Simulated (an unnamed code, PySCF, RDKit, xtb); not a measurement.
# Isomers of C2H6O2Si, a sample narrowed down, part 2 of 2

A sample of isomers of C2H6O2Si is drawn. Aim: find which of them has the lowest free energy at 298.15 K, then its properties. The sample is small against all isomers, and the most stable one of this formula need not be in it.

xtb, the unnamed code and PySCF; isolated molecules. Earlier steps stand in the parts before.

## 13. Density, orbitals and dipole (PBE0/def2-TZVPD)

File input.yaml:

```yaml
basis:
  gaussian:
    orbitals: def2-TZVPD
crystal:
  periodic: [false, false, false]
  atoms:
    - symbol: C
      position_ang: [-1.593505, 0.211874, -0.936222]
    - symbol: C
      position_ang: [-0.924499, -0.578594, -0.088452]
    - symbol: O
      position_ang: [0.536717, -1.721330, -2.304165]
    - symbol: O
      position_ang: [0.328295, -3.079305, 0.107899]
    - symbol: Si
      position_ang: [0.520092, -1.607468, -0.643242]
    - symbol: H
      position_ang: [-1.310248, 0.281064, -1.993146]
    - symbol: H
      position_ang: [-2.445421, 0.825330, -0.621881]
    - symbol: H
      position_ang: [-1.242440, -0.611811, 0.961560]
    - symbol: H
      position_ang: [1.849432, -1.025096, -0.314026]
    - symbol: H
      position_ang: [-0.273222, -2.057714, -2.700908]
    - symbol: H
      position_ang: [1.064653, -3.693255, 0.032638]
hamiltonian:
  xc: pbe0
output: {forces: true, orbitals: {seedname: orbitals}}
```

Command:

```
dft run input.yaml --threads 2 --pin off --max-ram 4350MiB --events-out events.jsonl --progress --plain --runs-dir runs
```

The program printed, shortened:

```text
Warning: RAYON_NUM_THREADS=2 ignored (pool sized by the plan → 2); use --threads N
Functional definition: PBE0
  name "PBE0"
[...]
1318 factors; their error is unknown
[...]
mean field -14138.24705318 eV, -519.5709959562 hartree, gradient 1.8e-5 eV, S^2 0.000000; 0 other end points of the search recorded, 0 dependent functions left out
[...]
reference -14138.24709731 eV, -519.5709975782 hartree; 24, 24 occupied and 227, 227 virtual orbitals, 1318 factors
[...]
Atom 6 at    -2.445421     0.825330    -0.621881 Å, force     0.249353    -0.182749    -0.085573 eV/Å
Atom 7 at    -1.242440    -0.611811     0.961560 Å, force     0.081412     0.019849    -0.291450 eV/Å
Atom 8 at     1.849432    -1.025096    -0.314026 Å, force    -0.104181    -0.062266    -0.028086 eV/Å
Atom 9 at    -0.273222    -2.057714    -2.700908 Å, force     0.129818     0.033724     0.035481 eV/Å
Atom 10 at     1.064653    -3.693255     0.032638 Å, force    -0.111785     0.072786     0.019480 eV/Å
Dipole moment:    -0.123136    -0.053653    -0.027080 e Å
```

It took 9.3 s on 2 threads of Arm Neoverse V1, shared host; peak memory 0.72 GiB.

## 14. Frequencies after a tight-binding relaxation (GFN2-xTB)

File start.xyz:

```xyz
11
c086b
C     -1.593505     0.211874    -0.936222
C     -0.924499    -0.578594    -0.088452
O      0.536717    -1.721330    -2.304165
O      0.328295    -3.079305     0.107899
Si     0.520092    -1.607468    -0.643242
H     -1.310248     0.281064    -1.993146
H     -2.445421     0.825330    -0.621881
H     -1.242440    -0.611811     0.961560
H      1.849432    -1.025096    -0.314026
H     -0.273222    -2.057714    -2.700908
H      1.064653    -3.693255     0.032638
```

Command:

```
xtb start.xyz --gfn 2 --ohess tight
```

The program printed, shortened:

```text
[...]
         ::                     SUMMARY                     ::
         :::::::::::::::::::::::::::::::::::::::::::::::::::::
         :: total energy             -17.252423107943 Eh    ::
         :: gradient norm              0.000192651711 Eh/a0 ::
         :: HOMO-LUMO gap              4.510784535579 eV    ::
         ::.................................................::
         :: SCC energy               -17.442679600523 Eh    ::
         :: -> isotropic ES            0.064817801299 Eh    ::
         :: -> anisotropic ES          0.003611708287 Eh    ::
         :: -> anisotropic XC          0.004897480707 Eh    ::
         :: -> dispersion             -0.006051369015 Eh    ::
         :: repulsion energy           0.190256492580 Eh    ::
         :: add. restraining           0.000000000000 Eh    ::
         :: total charge               0.000000000000 e     ::
         :::::::::::::::::::::::::::::::::::::::::::::::::::::
[...]
          | TOTAL ENERGY              -17.252423107942 Eh   |
          | TOTAL ENTHALPY            -17.167051052138 Eh   |
          | TOTAL FREE ENERGY         -17.206848556991 Eh   |
          | GRADIENT NORM               0.000192675243 Eh/α |
[...]
```

## 15. Electronic excitations (TD-PBE0/def2-SVPD)

An in-house driver calls PySCF's response routines at TD-PBE0/def2-SVPD; it has no typed input.

The program printed:

```text
coarse grid: 9688 points
cycle   1  E = -518.9736961090  dE =  4.418e-01  |g| = 9.015e-01  |ddm| = 4.329e+00
cycle   2  E = -518.7612461551  dE =  2.124e-01  |g| = 1.380e+00  |ddm| = 2.287e+00
cycle   3  E = -519.1297132145  dE = -3.685e-01  |g| = 8.607e-02  |ddm| = 1.328e+00
cycle   4  E = -519.1312138021  dE = -1.501e-03  |g| = 3.568e-02  |ddm| = 1.473e-01
cycle   5  E = -519.1315562773  dE = -3.425e-04  |g| = 5.967e-03  |ddm| = 4.944e-02
cycle   6  E = -519.1315625453  dE = -6.268e-06  |g| = 2.851e-03  |ddm| = 8.168e-03
final grid: 88992 points
cycle   7  E = -519.2096039323  dE = -1.533e-05  |g| = 8.592e-03  |ddm| = 7.734e-02
cycle   8  E = -519.2095849137  dE =  1.902e-05  |g| = 1.312e-02  |ddm| = 2.046e-02
cycle   9  E = -519.2096191700  dE = -3.426e-05  |g| = 8.122e-04  |ddm| = 1.191e-02
cycle  10  E = -519.2096193302  dE = -1.603e-07  |g| = 1.490e-04  |ddm| = 9.981e-04
cycle  11  E = -519.2096193343  dE = -4.045e-09  |g| = 8.380e-05  |ddm| = 3.378e-04
cycle  12  E = -519.2096193357  dE = -1.414e-09  |g| = 1.595e-05  |ddm| = 9.800e-05
cycle  13  E = -519.2096193357  dE = -6.025e-11  |g| = 3.770e-06  |ddm| = 3.075e-05
converged SCF energy = -519.2096193357

Static polarisability (au): isotropic 57.750, principal 47.935 54.300 71.015

Singlet excitations
state   eV       nm        f      main configurations
  1   6.3995    193.7   0.01028   H-1->L 0.89
  2   7.0678    175.4   0.25811   H->L 0.78
  3   7.3171    169.4   0.03348   H-2->L 0.87
  4   7.4781    165.8   0.06417   H->L+1 0.57, H->L+2 0.19, H-3->L 0.15
  5   7.6063    163.0   0.05441   H-3->L 0.76
  6   7.8474    158.0   0.01734   H-1->L+1 0.71, H->L+2 0.12
  7   7.9321    156.3   0.01018   H->L+2 0.59, H->L+1 0.17, H-1->L+1 0.13
  8   8.1809    151.6   0.01262   H-2->L+1 0.41, H-4->L 0.34

Triplet excitations (Tamm-Dancoff, eV): 4.1724 5.8321 7.0687
```

The roots found:

| excited state | energy (eV) | strength |
| --- | --- | --- |
| 1 | 6.399 | 0.0103 |
| 2 | 7.068 | 0.2581 |
| 3 | 7.317 | 0.0335 |
| 4 | 7.478 | 0.0642 |
| 5 | 7.606 | 0.0544 |
| 6 | 7.847 | 0.0173 |
| 7 | 7.932 | 0.0102 |
| 8 | 8.181 | 0.0126 |

## 16. NMR shieldings (GIAO PBE0/pcSseg-1)

An in-house driver calls PySCF's response routines at GIAO PBE0/pcSseg-1; it has no typed input.

The program printed:

```text
coarse grid: 9688 points
cycle   1  E = -519.2044181845  dE =  4.815e-01  |g| = 9.593e-01  |ddm| = 2.939e+00
cycle   2  E = -519.0219581954  dE =  1.825e-01  |g| = 1.388e+00  |ddm| = 1.630e+00
cycle   3  E = -519.3687421658  dE = -3.468e-01  |g| = 8.575e-02  |ddm| = 1.089e+00
cycle   4  E = -519.3701809032  dE = -1.439e-03  |g| = 3.355e-02  |ddm| = 9.239e-02
cycle   5  E = -519.3704656223  dE = -2.847e-04  |g| = 6.780e-03  |ddm| = 3.039e-02
cycle   6  E = -519.3704733440  dE = -7.722e-06  |g| = 3.522e-03  |ddm| = 6.609e-03
cycle   7  E = -519.3704763526  dE = -3.009e-06  |g| = 5.762e-04  |ddm| = 2.740e-03
final grid: 88992 points
cycle   8  E = -519.4188594161  dE = -1.542e-05  |g| = 8.043e-03  |ddm| = 1.525e-02
cycle   9  E = -519.4188484351  dE =  1.098e-05  |g| = 1.110e-02  |ddm| = 1.285e-02
cycle  10  E = -519.4188724575  dE = -2.402e-05  |g| = 7.828e-04  |ddm| = 7.547e-03
cycle  11  E = -519.4188725837  dE = -1.262e-07  |g| = 1.448e-04  |ddm| = 6.538e-04
cycle  12  E = -519.4188725881  dE = -4.467e-09  |g| = 5.914e-05  |ddm| = 1.461e-04
cycle  13  E = -519.4188725888  dE = -6.839e-10  |g| = 2.480e-05  |ddm| = 5.313e-05
converged SCF energy = -519.4188725888

GIAO shielding tensors (ppm)
atom      isotropic    diamagn.    paramagn.     s11        s22        s33       span
  0 C       38.119     255.426    -217.306    -92.399     39.989    166.768    259.167
  1 C       40.720     262.548    -221.828    -79.876     32.556    169.481    249.358
  2 O      276.895     388.493    -111.598    240.496    288.740    301.450     60.954
  3 O      267.006     386.456    -119.450    230.209    281.419    289.390     59.181
  4 Si     376.323     878.898    -502.575    349.390    383.814    395.765     46.375
  5 H       25.070      31.972      -6.902     21.262     24.236     29.711      8.449
  6 H       24.857      30.140      -5.283     21.956     24.395     28.221      6.265
  7 H       24.912      32.649      -7.737     22.662     24.680     27.394      4.732
  8 H       26.434      30.318      -3.885     23.199     24.284     31.818      8.619
  9 H       29.754      30.193      -0.439     23.393     24.322     41.549     18.156
 10 H       29.315      28.341       0.974     22.195     24.002     41.748     19.553
```

Isotropic shieldings (absolute, not shifts):

```
atoms  shielding (ppm)
   C1             38.1
   C2             40.7
   O3            276.9
   O4            267.0
  Si5            376.3
   H6            25.07
   H7            24.86
   H8            24.91
   H9            26.43
  H10            29.75
  H11            29.32
```

## 17. The cation at the same geometry (PBE0/def2-TZVPD)

File input.yaml:

```yaml
basis:
  gaussian: {orbitals: def2-TZVPD}
crystal:
  periodic: [false, false, false]
  atoms:
    - {symbol: C, position_ang: [-1.593505, 0.211874, -0.936222]}
    - {symbol: C, position_ang: [-0.924499, -0.578594, -0.088452]}
    - {symbol: O, position_ang: [0.536717, -1.721330, -2.304165]}
    - {symbol: O, position_ang: [0.328295, -3.079305, 0.107899]}
    - {symbol: Si, position_ang: [0.520092, -1.607468, -0.643242]}
    - {symbol: H, position_ang: [-1.310248, 0.281064, -1.993146]}
    - {symbol: H, position_ang: [-2.445421, 0.825330, -0.621881]}
    - {symbol: H, position_ang: [-1.242440, -0.611811, 0.961560]}
    - {symbol: H, position_ang: [1.849432, -1.025096, -0.314026]}
    - {symbol: H, position_ang: [-0.273222, -2.057714, -2.700908]}
    - {symbol: H, position_ang: [1.064653, -3.693255, 0.032638]}
total_charge: 1
magnetization: {spin_polarized: true, initial_magnetization: 1}
hamiltonian: {xc: {name: PBE0}}
```

Command:

```
dft run input.yaml --threads 2 --pin off --max-ram 4350MiB --events-out events.jsonl --progress --plain --runs-dir runs
```

The program printed, shortened:

```text
Warning: RAYON_NUM_THREADS=2 ignored (pool sized by the plan → 2); use --threads N
Functional definition: PBE0
  name "PBE0"
[...]
1318 factors; their error is unknown
[...]
mean field -14127.95518209 eV, -519.1927766698 hartree, gradient 2.4e-5 eV, S^2 0.757342; 7 other end points of the search recorded, 0 dependent functions left out
reference -14127.95522418 eV, -519.1927782166 hartree; 24, 23 occupied and 227, 228 virtual orbitals, 1318 factors
Total energy: -14127.95522418 eV, -519.1927782166 hartree
```

It took 32 s on 2 threads of Arm Neoverse V1, shared host; peak memory 0.85 GiB.

Difference from the parent: 10.29 eV.

## 18. The anion at the same geometry (PBE0/def2-TZVPD)

input.yaml: that of step 17 with these lines changed.

```diff
@@ -1,3 +1 @@
-basis:
-  gaussian: {orbitals: def2-TZVPD}
 crystal:
@@ -16,4 +14,7 @@
     - {symbol: H, position_ang: [1.064653, -3.693255, 0.032638]}
-total_charge: 1
+basis:
+  gaussian: {orbitals: def2-TZVPD}
+total_charge: -1
 magnetization: {spin_polarized: true, initial_magnetization: 1}
-hamiltonian: {xc: {name: PBE0}}
+hamiltonian: {xc: pbe0}
+scf: {lower_state_search: "off"}
```

Command:

```
dft run input.yaml --threads 2 --pin off --max-ram 4350MiB --events-out events.jsonl --progress --plain --runs-dir runs
```

The program printed, shortened:

```text
Warning: RAYON_NUM_THREADS=2 ignored (pool sized by the plan → 2); use --threads N
Functional definition: PBE0
  name "PBE0"
[...]
1318 factors; their error is unknown
[...]
mean field -14137.54730803 eV, -519.5452807964 hartree, gradient 4.7e-6 eV, S^2 0.752976; 0 other end points of the search recorded, 0 dependent functions left out
reference -14137.54734979 eV, -519.5452823310 hartree; 25, 24 occupied and 226, 227 virtual orbitals, 1318 factors
Total energy: -14137.54734979 eV, -519.5452823310 hartree
Checks for a lower state left out: stability, starts, cluster_reference, orbital_swaps, neighbouring_geometries, increment
```

Run time: 12 s. Hardware: 2 threads of Arm Neoverse V1, shared host; peak memory 0.78 GiB.

Parent less the species with the added electron: -0.70 eV. The extra electron isn't bound at this geometry, so the number measures the basis, not the molecule.

## 19. The triplet at the same geometry (PBE0/def2-TZVPD)

input.yaml: that of step 18 with these lines changed.

```diff
@@ -15,6 +15,8 @@
 basis:
-  gaussian: {orbitals: def2-TZVPD}
-total_charge: -1
-magnetization: {spin_polarized: true, initial_magnetization: 1}
-hamiltonian: {xc: pbe0}
-scf: {lower_state_search: "off"}
+  gaussian:
+    orbitals: def2-TZVPD
+magnetization:
+  spin_polarized: true
+  initial_magnetization: 2
+hamiltonian:
+  xc: {name: PBE0}
```

Command:

```
dft run input.yaml --threads 2 --pin off --max-ram 4350MiB --events-out events.jsonl --progress --plain --runs-dir runs
```

The program printed, shortened:

```text
Warning: RAYON_NUM_THREADS=2 ignored (pool sized by the plan → 2); use --threads N
Functional definition: PBE0
  name "PBE0"
[...]
1318 factors; their error is unknown
[...]
mean field -14134.16592535 eV, -519.4210172747 hartree, gradient 7.5e-5 eV, S^2 2.008071; 0 other end points of the search recorded, 0 dependent functions left out
reference -14134.16597225 eV, -519.4210189985 hartree; 25, 23 occupied and 226, 228 virtual orbitals, 1318 factors
Total energy: -14134.16597225 eV, -519.4210189985 hartree
```

Run time: 13 s. Hardware: 2 threads of Arm Neoverse V1, shared host; peak memory 0.83 GiB.

It lies 4.08 eV above the singlet.

## 20. Results

The summary covers parts 1 to 2.

```
                                                       quantity                                                                     value
                                         lowest structure found                                                 C=C[SiH](O)O, singlet, C1
                                                  next finalist                           C=CO[SiH2]O, singlet, 16.3 kcal/mol higher in G
                      share at equilibrium, among the finalists                                                                   100.0 %
                                                         funnel  18 starts, 18 minima at GFN2-xTB, 10 screening runs, 4 relaxed, 3 ranked
harmonic wavenumbers, lowest and highest (PBE0-D3(BJ)/def2-SVP)                                                          93 and 3932 cm⁻¹
                            rotational constants, same geometry                                              0.2034, 0.1022, 0.07577 cm⁻¹
                                dipole moment (PBE0/def2-TZVPD)                                                                    0.66 D
                                  HOMO energy (PBE0/def2-TZVPD)                                                                  -8.15 eV
                                  LUMO energy (PBE0/def2-TZVPD)                                                                  -0.76 eV
                                HOMO–LUMO gap (PBE0/def2-TZVPD)                                                                   7.39 eV
                          lowest excitation (TD-PBE0/def2-SVPD)                                                       6.40 eV (f = 0.010)
                   strongest of the states computed, same level                                                       7.07 eV (f = 0.258)
            lowest triplet excitation, same level, Tamm-Dancoff                                                                   4.17 eV
                                     vertical ionisation energy                                                                  10.29 eV
                                     vertical electron affinity                        -0.70 eV (unbound: the value depends on the basis)
                                  vertical triplet less singlet                                                                  +4.08 eV
```

**Reading.** The search ends on `C=C[SiH](O)O`. Among the finalists first place is clear (16.3 kcal/mol); structures outside the list aren't covered. r2SCAN-D4/def2-SVP, PBE0-D3(BJ)/def2-SVP, HF/def2-SVP and MP2/def2-SVP already put its bonding pattern lowest among the structures in one piece; GFN2-xTB favours the singlet C=CO[SiH2]O (c328b, not a finalist); HF/STO-3G favours the singlet C[SiH2]OC=O. One minimum inside the window was never screened. Lowest found is not proven lowest: the search is finite, and each finalist counts with one conformer. Only 8 drawn patterns were tried, so whole families of isomers are missing, and the result ranks this sample alone.
